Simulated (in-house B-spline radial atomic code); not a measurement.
# Fl¹¹⁰⁺: excited configurations in jj coupling

How much energy does it take to promote electrons of Fl¹¹⁰⁺ to other shells? Each configuration is solved by itself and compared with the reference.

The numbers are computed with in-house B-spline radial atomic code version 1 (Dirac-Hartree-Fock, average of configuration, Fermi nucleus, basis-set limit), except any that are marked as measured or tabulated.

## 1. Starting point

| Quantity | Value |
| --- | --- |
| element | flerovium (Z = 114) |
| charge | +110 |
| electrons | 4 |
| configuration | 1s2 2s2 |
| Hamiltonian | Dirac-Coulomb |
| nucleus | Fermi, rms radius 6.104 fm |

The configuration is taken from the isoelectronic series, and need not be the lowest at this charge.

Settings of the run:

```ini
Z = 114
electrons = 4.0
configuration = 1s2 2s2
hamiltonian = dirac
method = hf
spin_polarised = False
nucleus = fermi
rms_radius = 6.103572572549927
mass_number = 290
atomic_mass = 290.191875
speed_of_light = 137.035999084
```

The reference is known from an earlier run: -20691.231404 hartree in all. Up to eight levels, counted from the top:

```tsv
orbital	occupation	energy (eV)	<r> (bohr)
1s1/2	2	-220547.1	0.009438
2s1/2	2	-57349.0	0.03770
```

## 2. 1s2 2s1 6g-1

In configurations, a minus sign after the shell means j = l − 1/2 and a plus sign j = l + 1/2; the count of electrons follows.

Changes to the settings of step 1:

```diff
@@ -2,3 +2,3 @@
 electrons = 4.0
-configuration = 1s2 2s2
+configuration = 1s2 2s1 6g-1
 hamiltonian = dirac
```

Results of the run (chosen fields of its result record, rounded):

```text
status: converged
scf [iteration, energy, orbital gradient]:
  - [1, -18748.7389286, 20.0]
  - [2, -18757.2364768, 0.108]
  - [3, -18757.2365589, 0.0539]
  - [4, -18757.2365792, 0.0268]
  - [5, -18757.2365859, 0.000104]
  - [6, -18757.2365859, 1.59e-08]
energy [hartree]: {"total": -18757.2365859, "kinetic": 32120.8665298, "nuclear": -51060.9488142, "coulomb": 293.501508677, "exact_exchange": -110.655810221}
breit [hartree]: {"gaunt": 29.66618, "retardation": -0.4415352, "frequency_dependence": 0.06094111}
qed [hartree]: {"uehling": -29.0776, "wichmann_kroll": 1.839665}
recoil [hartree]: 0.03545876
orbitals [hartree, bohr; first row names the columns]:
  - ["name", "occ", "eps", "<r>"]
  - ["1s1/2", 2.0, -8136.0072, 0.0094374]
  - ["2s1/2", 1.0, -2128.8589, 0.037564]
  - ["6g7/2", 1.0, -173.51761, 0.38813]
sum_r [bohr^k]: {"-1": 448.7896, "1": 0.4445647, "2": 0.1719609}
energy_minus_base [hartree]: 1933.99482
```

Run time: 0.21 s. Hardware: 1 thread, shared host.

energy_minus_base is the energy less that of the reference run.

Radial density 4πr²n(r) and radial functions P(r) = rR(r):

```tsv
r (bohr)	4πr²n	2s1/2	6g7/2
0.000975	66.89	2.2657	0.0000
0.00143	93.95	2.6170	0.0000
0.00209	124.5	2.8963	0.0000
0.00306	153.2	3.0018	0.0000
0.00447	168.9	2.7743	0.0000
0.00655	159.1	2.0091	0.0000
0.00959	119.9	0.5471	0.0001
0.0140	69.54	-1.5351	0.0004
0.0205	37.44	-3.7385	0.0021
0.0301	29.33	-4.9990	0.0107
0.0440	20.14	-4.4029	0.0487
0.0644	6.088	-2.4145	0.1923
0.0943	0.8967	-0.7000	0.6023
0.138	1.669	-0.0827	1.2773
0.202	1.535	-0.0027	1.2382
0.296	0.5292	0.0000	-0.7188
0.433	3.742	0.0000	-1.9336
0.634	0.4320	0.0000	-0.6573
0.928	0.001053	0.0000	-0.0324
1.36	1.399e-08	0.0000	-0.0001
```

Clear maxima of the radial density (full grid of the record): 0.0045, 0.17, 0.43 bohr.

X-ray form factor of the spherical density:

```tsv
sinθ/λ (1/Å)	f (electrons)
0	4.000
0.1	3.987
0.2	3.950
0.3	3.891
0.4	3.813
0.6	3.619
0.8	3.410
1	3.222
1.4	2.997
1.8	2.957
2.5	2.972
4	2.750
6	2.572
```

## 3. Run with 1s2 2s1 5g-1

Changes to the settings of step 2:

```diff
@@ -2,3 +2,3 @@
 electrons = 4.0
-configuration = 1s2 2s1 6g-1
+configuration = 1s2 2s1 5g-1
 hamiltonian = dirac
```

Results of the run:

```text
status: converged
scf [iteration, energy, orbital gradient]:
  - [1, -18824.9469598, 20.0]
  - [2, -18833.4445074, 0.108]
  - [3, -18833.4445895, 0.0539]
  - [4, -18833.4446098, 0.0268]
  - [5, -18833.4446165, 0.000104]
  - [6, -18833.4446165, 1.61e-08]
energy [hartree]: {"total": -18833.4446165, "kinetic": 32198.9387115, "nuclear": -51219.3987757, "coulomb": 297.6712605, "exact_exchange": -110.655812759}
breit [hartree]: {"gaunt": 29.66618, "retardation": -0.441535, "frequency_dependence": 0.06094087}
qed [hartree]: {"uehling": -29.0776, "wichmann_kroll": 1.839665}
recoil [hartree]: 0.03560282
orbitals [hartree, bohr; first row names the columns]:
  - ["name", "occ", "eps", "<r>"]
  - ["1s1/2", 2.0, -8134.6173, 0.0094374]
  - ["2s1/2", 1.0, -2127.469, 0.037564]
  - ["5g7/2", 1.0, -249.72564, 0.242]
sum_r [bohr^k]: {"-1": 450.1796, "1": 0.2984404, "2": 0.06605157}
energy_minus_base [hartree]: 1857.78679
```

Wall time 0.15 s (1 thread, shared host).

## 4. Run with 1s2 2s1 3d+1

Changes to the settings of step 3:

```diff
@@ -2,3 +2,3 @@
 electrons = 4.0
-configuration = 1s2 2s1 5g-1
+configuration = 1s2 2s1 3d+1
 hamiltonian = dirac
```

Results of the run:

```text
status: converged
scf [iteration, energy, orbital gradient]:
  - [1, -19273.3875347, 20.0]
  - [2, -19281.8484697, 0.108]
  - [3, -19281.848557, 0.0537]
  - [4, -19281.8485787, 0.0267]
  - [5, -19281.8485858, 0.000107]
  - [6, -19281.8485858, 2.17e-08]
energy [hartree]: {"total": -19281.8485858, "kinetic": 32666.1402189, "nuclear": -52159.1155549, "coulomb": 322.048748567, "exact_exchange": -110.921998375}
breit [hartree]: {"gaunt": 29.71859, "retardation": -0.459013, "frequency_dependence": 0.06476329}
qed [hartree]: {"uehling": -29.07534, "wichmann_kroll": 1.839544}
recoil [hartree]: 0.03645049
orbitals [hartree, bohr; first row names the columns]:
  - ["name", "occ", "eps", "<r>"]
  - ["1s1/2", 2.0, -8126.3685, 0.0094375]
  - ["2s1/2", 1.0, -2119.8548, 0.037582]
  - ["3d5/2", 1.0, -698.13007, 0.09144]
sum_r [bohr^k]: {"-1": 458.4226, "1": 0.1478973, "2": 0.01160378}
energy_minus_base [hartree]: 1409.38282
```

It took 0.15 s on 1 thread, shared host.

## 5. Configuration 1s2 2s1 4s1

Changes to the settings of step 4:

```diff
@@ -2,3 +2,3 @@
 electrons = 4.0
-configuration = 1s2 2s1 3d+1
+configuration = 1s2 2s1 4s1
 hamiltonian = dirac
```

Results of the run:

```text
status: converged
scf [iteration, energy, orbital gradient]:
  - [1, -19042.6592504, 62.9]
  - [2, -19051.2766341, 0.972]
  - [3, -19051.2453203, 0.666]
  - [4, -19051.2397525, 0.582]
  - [5, -19051.2436741, 0.234]
  - [6, -19051.2439261, 0.255]
  - [7, -19051.2441262, 0.0964]
  - [8, -19051.2441506, 0.0141]
  - [9, -19051.2441506, 0.00309]
  - [10, -19051.2441506, 0.000521]
  - [11, -19051.2441506, 2.38e-05]
  - [12, -19051.2441506, 2.98e-06]
  - [13, -19051.2441506, 2.08e-07]
energy [hartree]: {"total": -19051.2441506, "kinetic": 32656.6453217, "nuclear": -51905.021581, "coulomb": 308.478637173, "exact_exchange": -111.346528562}
breit [hartree]: {"gaunt": 30.03556, "retardation": -0.5013704, "frequency_dependence": 0.06891108}
qed [hartree]: {"uehling": -29.3932, "wichmann_kroll": 1.857612}
recoil [hartree]: 0.03601455
orbitals [hartree, bohr; first row names the columns]:
  - ["name", "occ", "eps", "<r>"]
  - ["1s1/2", 2.0, -8130.7824, 0.0094381]
  - ["2s1/2", 1.0, -2095.5246, 0.038525]
  - ["4s1/2", 1.0, -497.0227, 0.17502]
sum_r [bohr^k]: {"-1": 456.2046, "1": 0.2324218, "2": 0.03727136}
energy_minus_base [hartree]: 1639.98725
```

Wall time 0.18 s (1 thread, shared host).

## 6. Configuration 1s2 2s1 4f-1

Changes to the settings of step 5:

```diff
@@ -2,3 +2,3 @@
 electrons = 4.0
-configuration = 1s2 2s1 4s1
+configuration = 1s2 2s1 4f-1
 hamiltonian = dirac
```

Results of the run:

```text
status: converged
scf [iteration, energy, orbital gradient]:
  - [1, -18969.8689633, 20.0]
  - [2, -18978.3638186, 0.108]
  - [3, -18978.3639008, 0.0539]
  - [4, -18978.3639212, 0.0268]
  - [5, -18978.363928, 0.000105]
  - [6, -18978.363928, 1.47e-08]
energy [hartree]: {"total": -18978.363928, "kinetic": 32356.9753746, "nuclear": -51530.517536, "coulomb": 305.844745361, "exact_exchange": -110.666511904}
breit [hartree]: {"gaunt": 29.67134, "retardation": -0.4421881, "frequency_dependence": 0.06132899}
qed [hartree]: {"uehling": -29.07746, "wichmann_kroll": 1.839657}
recoil [hartree]: 0.03587678
orbitals [hartree, bohr; first row names the columns]:
  - ["name", "occ", "eps", "<r>"]
  - ["1s1/2", 2.0, -8131.8872, 0.0094374]
  - ["2s1/2", 1.0, -2124.7664, 0.037565]
  - ["4f5/2", 1.0, -394.64496, 0.1555]
sum_r [bohr^k]: {"-1": 452.9087, "1": 0.2119368, "2": 0.02901494}
energy_minus_base [hartree]: 1712.86748
```

Wall time 0.14 s (1 thread, shared host).

## 7. All configurations in order

| net move | configuration | energy above the reference (eV) | largest <r> (bohr) |
| --- | --- | --- | --- |
| 2s → 3d5/2 | 1s2 2s1 3d+1 | 38351.3 | 0.0914 |
| 2s → 4s | 1s2 2s1 4s1 | 44626.3 | 0.175 |
| 2s → 4f5/2 | 1s2 2s1 4f-1 | 46609.5 | 0.155 |
| 2s → 5g7/2 | 1s2 2s1 5g-1 | 50553.0 | 0.242 |
| 2s → 6g7/2 | 1s2 2s1 6g-1 | 52626.7 | 0.388 |

At the bottom stands 2s → 3d5/2 (38351.3 eV), at the top 2s → 6g7/2 (52626.7 eV). Two partly filled shells share a symmetry and can mix in the average, which may lower the energy, for: 2s → 4s. These are averages over configurations, without correlation, not spectroscopic levels.
